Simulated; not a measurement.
# Hf2GeN: one candidate of a structure search, part 2 of 2

Aim: relax a trial structure of Hf2GeN and see where it ends.

DFT PBE, scalar-relativistic, plane waves, PAW.

## (4) Coarse relaxation, continued

The end of the coarse run is made exact in the group found at a tolerance of 0.06 Å and reduced to its primitive cell.

input.yaml reads:

```yaml
crystal:
  lattice:
    - [4.3457163546, 0.0, 0.0]
    - [0.0, 4.3457163546, 0.0]
    - [0.0, 0.0, 3.7159245467]
  atoms:
    - { symbol: Hf, position: [0.5, 0.0, 0.0] }
    - { symbol: Hf, position: [0.0, 0.5, 0.0] }
    - { symbol: Ge, position: [0.5, 0.5, 0.5] }
    - { symbol: "N", position: [0.0, 0.0, 0.0] }
basis:
  ecutwfc: 420
kpoints:
  mp_grid: { grid: [4, 4, 6] }
hamiltonian:
  xc: pbe
scf:
  occupations: { method: gaussian, width: 0.1 }
  lower_state_search: "off"
output:
  forces: true
  stress: true
  eigenvalues: true
relax:
  adjacent_minimum: "off"
  f_tol: 0.04
  max_steps: 70
  cell: { stress_tol: 0.4 }
```

Run with:

```sh
dft run input.yaml --threads 1 --pin off --max-ram 2048MiB --backend cpu --events-out ev --progress --plain --runs-dir out
```

Standard output, cut to the lines that bear on the results:

```text
Warning: RAYON_NUM_THREADS=1 ignored (pool sized by the plan → 1); use --threads N
[...]
Pseudopotentials: kind: paw
Pseudopotential: Hf, paw, valence charge 26, recommended cutoff 420 eV (normal), Hf.paw
Pseudopotential: Ge, paw, valence charge 14, recommended cutoff 420 eV (normal), Ge.paw
Pseudopotential: N, paw, valence charge 5, recommended cutoff 420 eV (normal), N.paw
Functional definition: PBE
[...]
Crystal: 4 atoms, lattice volume = 70.176 Å³
Basis set: ecut = 420 eV, 1373 PW (Γ), exchange–correlation on 60×60×50 points (8 copies of the dense FFT grid, shifted against one another)
Bands: 43, of which v1, the nominal top of the filled ones, is band 36 counted from 1 (35 counted from 0)
Symmetry: 16 space group operations
Space group: P4/mmm (ITA 123), of the structure as read, at distance tolerance 4.1e-5 Å
k-points: 24 of 96
[...]
  atom   1  Hf     0.00000000    -0.00000000     0.00000000
  atom   2  Hf     0.00000000    -0.00000000     0.00000000
  atom   3  Ge     0.00000000     0.00000000     0.00000000
  atom   4  N      0.00000000    -0.00000000     0.00000000
[...]
--- Stress (GPa, compression-positive) ---
        0.199831       0.000000       0.000000
        0.000000       0.199831       0.000000
        0.000000       0.000000       0.315444
  P = ⅓ Tr σ = 0.2384 GPa (2.384 kbar)
--- Band table (eV; the first three rows and the last of 24) ---
[...]
--- Relaxed structure (1 steps of the walk, 1 accepted, 1 SCFs on fresh bases) ---
  F+E_penalty+E_count = -36125.05236428 eV   max|allowed force component| = 2.524e-29 eV/Å   (the final SCF, on the basis selected at the relaxed cell)
  cell:  # Å, volume = 70.1762 Å³
    - [4.3457163546, 0.0, 0.0]
    - [0.0, 4.3457163546, 0.0]
    - [0.0, 0.0, 3.7159245467]
  atoms:
    - { symbol: Hf, position: [0.5, 0.0, 0.0] }
    - { symbol: Hf, position: [0.0, 0.5, 0.0] }
    - { symbol: Ge, position: [0.5, 0.5, 0.49999999999999994] }
    - { symbol: N, position: [0.0, 0.0, 0.0] }
```

Wall time 8.2 s (1 thread of AMD EPYC 7R43 (Zen 3), shared host); peak memory 0.45 GiB.

Step by step:

```csv
step,energy from step 1 (eV/cell),largest force component (eV/Å),pressure (GPa),volume (Å³)
1,0.0000,0.0000,0.24,70.18
2,0.0000,0.0000,0.24,70.18
```

Step 1 is the start. Step 2 repeats the geometry before it on a plane-wave basis chosen anew for that cell, so its energy need not be comparable with the rows above.

|  | before | after | change |
| --- | --- | --- | --- |
| a (Å) | 4.346 | 4.346 | 0.0 % |
| b (Å) | 4.346 | 4.346 | 0.0 % |
| c (Å) | 3.716 | 3.716 | 0.0 % |
| volume (Å³/atom) | 17.54 | 17.54 | 0.0 % |
| shortest distance (Å) | 2.173 | 2.173 | 0.0 % |
| space group (0.01 Å) | P4/mmm | P4/mmm | same |

Forces and stress were held to the start's 16 operations: a distortion of lower symmetry was not tested.

## (5) Full relaxation

The end of the coarse run is made exact in the group found at a tolerance of 0.06 Å and reduced to its primitive cell.

Edit input.yaml of step 4 so:

```diff
@@ -13,3 +13,3 @@
 kpoints:
-  mp_grid: { grid: [4, 4, 6] }
+  mp_grid: { grid: [10, 10, 12] }
 hamiltonian:
@@ -18,3 +18,2 @@
   occupations: { method: gaussian, width: 0.1 }
-  lower_state_search: "off"
 output:
@@ -25,4 +24,4 @@
   adjacent_minimum: "off"
-  f_tol: 0.04
-  max_steps: 70
-  cell: { stress_tol: 0.4 }
+  f_tol: 0.01
+  max_steps: 80
+  cell: { stress_tol: 0.05 }
```

Run with:

```sh
dft run input.yaml --threads 1 --pin off --max-ram 2048MiB --backend cpu --events-out ev --progress --plain --runs-dir out
```

Standard output, cut to the lines that bear on the results:

```text
Warning: RAYON_NUM_THREADS=1 ignored (pool sized by the plan → 1); use --threads N
[...]
[... 5 set-up lines as earlier in the session ...]
[...]
Crystal: 4 atoms, lattice volume = 70.176 Å³
Basis set: ecut = 420 eV, 1373 PW (Γ), exchange–correlation on 60×60×50 points (8 copies of the dense FFT grid, shifted against one another)
Bands: 43, of which v1, the nominal top of the filled ones, is band 36 counted from 1 (35 counted from 0)
[... 2 set-up lines as earlier in the session ...]
k-points: 147 of 1200
[...]
  atom   3  Ge     0.00000000     0.00000000     0.00000000
  atom   4  N     -0.00000000     0.00000000     0.00000000
[...]
--- Stress (GPa, compression-positive) ---
        0.003353       0.000000       0.000000
        0.000000       0.003353       0.000000
        0.000000       0.000000       0.001386
  P = ⅓ Tr σ = 0.0027 GPa (0.027 kbar)
--- Band table (eV; the first three rows and the last of 147) ---
[...]
--- Relaxed structure (3 steps of the walk, 2 accepted, 1 SCFs on fresh bases) ---
  F+E_penalty+E_count = -36125.10281472 eV   max|allowed force component| = 1.885e-28 eV/Å   (the final SCF, on the basis selected at the relaxed cell)
  cell:  # Å, volume = 70.2373 Å³
    - [4.345754467214435, 0.0, 0.0]
    - [0.0, 4.345754467214435, 0.0]
    - [0.0, 0.0, 3.7190977989174074]
  atoms:
    - { symbol: Hf, position: [0.49999999999999994, -1.3524747761988773e-39, 0.0] }
    - { symbol: Hf, position: [8.114848657193265e-39, 0.49999999999999994, 0.0] }
    - { symbol: Ge, position: [0.49999999999999994, 0.49999999999999994, 0.49999999999999983] }
    - { symbol: N, position: [-2.7049495523977547e-39, 0.0, 0.0] }
```

Wall time 1.7 min (1 thread of AMD EPYC 7R43 (Zen 3), shared host); peak memory 0.67 GiB.

Relaxation path:

| step | energy from step 1 (eV/cell) | largest force component (eV/Å) | pressure (GPa) | volume (Å³) |
| --- | --- | --- | --- | --- |
| 1 | 0.0000 | 0.0000 | 0.08 | 70.18 |
| 2 | 0.0002 | 0.0000 | -0.14 | 70.34 |
| 3 | 0.0000 | 0.0000 | 0.00 | 70.24 |
| 4 | 0.0000 | 0.0000 | 0.00 | 70.24 |

Step 1 is the start. Step 4 repeats the geometry before it on a plane-wave basis chosen anew for that cell, so its energy need not be comparable with the rows above. Step 2 was tried and not accepted.

|  | before | after | change |
| --- | --- | --- | --- |
| a (Å) | 4.346 | 4.346 | 0.0 % |
| b (Å) | 4.346 | 4.346 | 0.0 % |
| c (Å) | 3.716 | 3.719 | +0.1 % |
| volume (Å³/atom) | 17.54 | 17.56 | +0.1 % |
| shortest distance (Å) | 2.173 | 2.173 | 0.0 % |
| space group (0.01 Å) | P4/mmm | P4/mmm | same |

Forces and stress were held to the start's 16 operations: a distortion of lower symmetry was not tested.

## (6) Changed: mp_grid.grid [7, 7, 8], lower_state_search standard, scf.algorithm density_mixing

input.yaml reads:

```yaml
crystal:
  lattice:
    - [4.3457544672, 0.0, 0.0]
    - [0.0, 4.3457544672, 0.0]
    - [0.0, 0.0, 3.7190977989]
  atoms:
    - { symbol: Hf, position: [0.5, 0.0, 0.0] }
    - { symbol: Hf, position: [0.0, 0.5, 0.0] }
    - { symbol: Ge, position: [0.5, 0.5, 0.5] }
    - { symbol: "N", position: [0.0, 0.0, 0.0] }
basis:
  ecutwfc: 420
kpoints:
  mp_grid: { grid: [7, 7, 8] }
hamiltonian:
  xc: pbe
scf:
  occupations: { method: gaussian, width: 0.1 }
  lower_state_search: standard
  algorithm: density_mixing
output:
  forces: true
  eigenvalues: true
  stress: true
```

Run with:

```sh
dft run input.yaml --threads 1 --pin off --max-ram 2048MiB --backend cpu --events-out ev --progress --plain --runs-dir out
```

Standard output, cut to the lines that bear on the results:

```text
Warning: RAYON_NUM_THREADS=1 ignored (pool sized by the plan → 1); use --threads N
[...]
[... 5 set-up lines as earlier in the session ...]
[...]
Crystal: 4 atoms, lattice volume = 70.237 Å³
Basis set: ecut = 420 eV, 1373 PW (Γ), exchange–correlation on 60×60×50 points (8 copies of the dense FFT grid, shifted against one another)
Bands: 43, of which v1, the nominal top of the filled ones, is band 36 counted from 1 (35 counted from 0)
[... 2 set-up lines as earlier in the session ...]
k-points: 50 of 392
[...]
SCF iter   1: F=—  HF=-36125.123756 eV  |F-HF|=—  |Δ(HF+E_count)|=         —  Δρ=8.58e-3  dr2=8.89e-2  ethr=1.77e-3  ⟨swp⟩=5.5  Hψ=6770  notcnv=0
[...]
SCF iter   8: F=-36125.098482 eV  HF=-36125.098482 eV  |F-HF|=5.56e-9  |Δ(HF+E_count)|=   2.91e-8  Δρ=3.65e-6  dr2=3.56e-9  ethr=9.63e-11  ⟨swp⟩=4.6  Hψ=7850  notcnv=0
[...]
SCF converged after 8 iterations
Free energy (F): -36125.098482 eV
[...]
E sigma→0 (E₀):  -36125.093551 eV
Entropy (-TS):   -0.009864 eV (-2.466 meV/atom)
Fermi energy:    16.367290 eV
[...]
--- Forces (eV/Å), atoms counted from 1 ---
  atom   1  Hf    -0.00000000     0.00000000     0.00000000
  atom   2  Hf     0.00000000    -0.00000000     0.00000000
  atom   3  Ge     0.00000000     0.00000000     0.00000000
  atom   4  N      0.00000000    -0.00000000     0.00000000
[...]
--- Stress (GPa, compression-positive) ---
        0.069499       0.000000       0.000000
        0.000000       0.069499       0.000000
        0.000000       0.000000      -0.079188
  P = ⅓ Tr σ = 0.0199 GPa (0.199 kbar)
--- Band table (eV; the first three rows and the last of 50) ---
[...]
```

It took 9.8 s on 1 thread of AMD EPYC 7R43 (Zen 3), shared host; peak memory 0.47 GiB.

```
    run     ending  energy change  pressure (GPa)  gap (eV)  force (eV/Å)  cycles     time
 step 5  converged              0             0.0      0.00          0.00       -  1.7 min
variant  converged  +1.1 meV/atom             0.0      0.00          0.00       8    9.8 s
```

Changing the k-point mesh, search for lower states and solver moves the energy by +1.1 meV/atom.

## (7) Results

This closing draws on all 2 parts. Changes of volume or cell count from the first structure of part 1.

| quantity | value |
| --- | --- |
| symmetry at the end (tolerance 0.05 Å) | space group P4/mmm (No. 123) |
| conventional cell | a = 4.346 Å, b = 4.346 Å, c = 3.719 Å, α = 90.00°, β = 90.00°, γ = 90.00° |
| volume | 17.56 Å³/atom |
| energy over the elements (uncorrected; H, N, O, F and Cl as molecules) | -0.85 eV/atom |
| gap on the mesh | none (metal) |

The space group P4/mmm (No. 123) is kept, and the volume per atom shrinks by 6.3 % from the first guess. A negative formation energy is needed for stability but isn't enough; other structures and compounds were not set against it here. No finished test with a distortion of lower symmetry is shown, so the end may be a saddle point. Spin-orbit coupling is left out for Hf. The final runs have no spin polarisation, so no magnetic state was tried and one may lie lower.
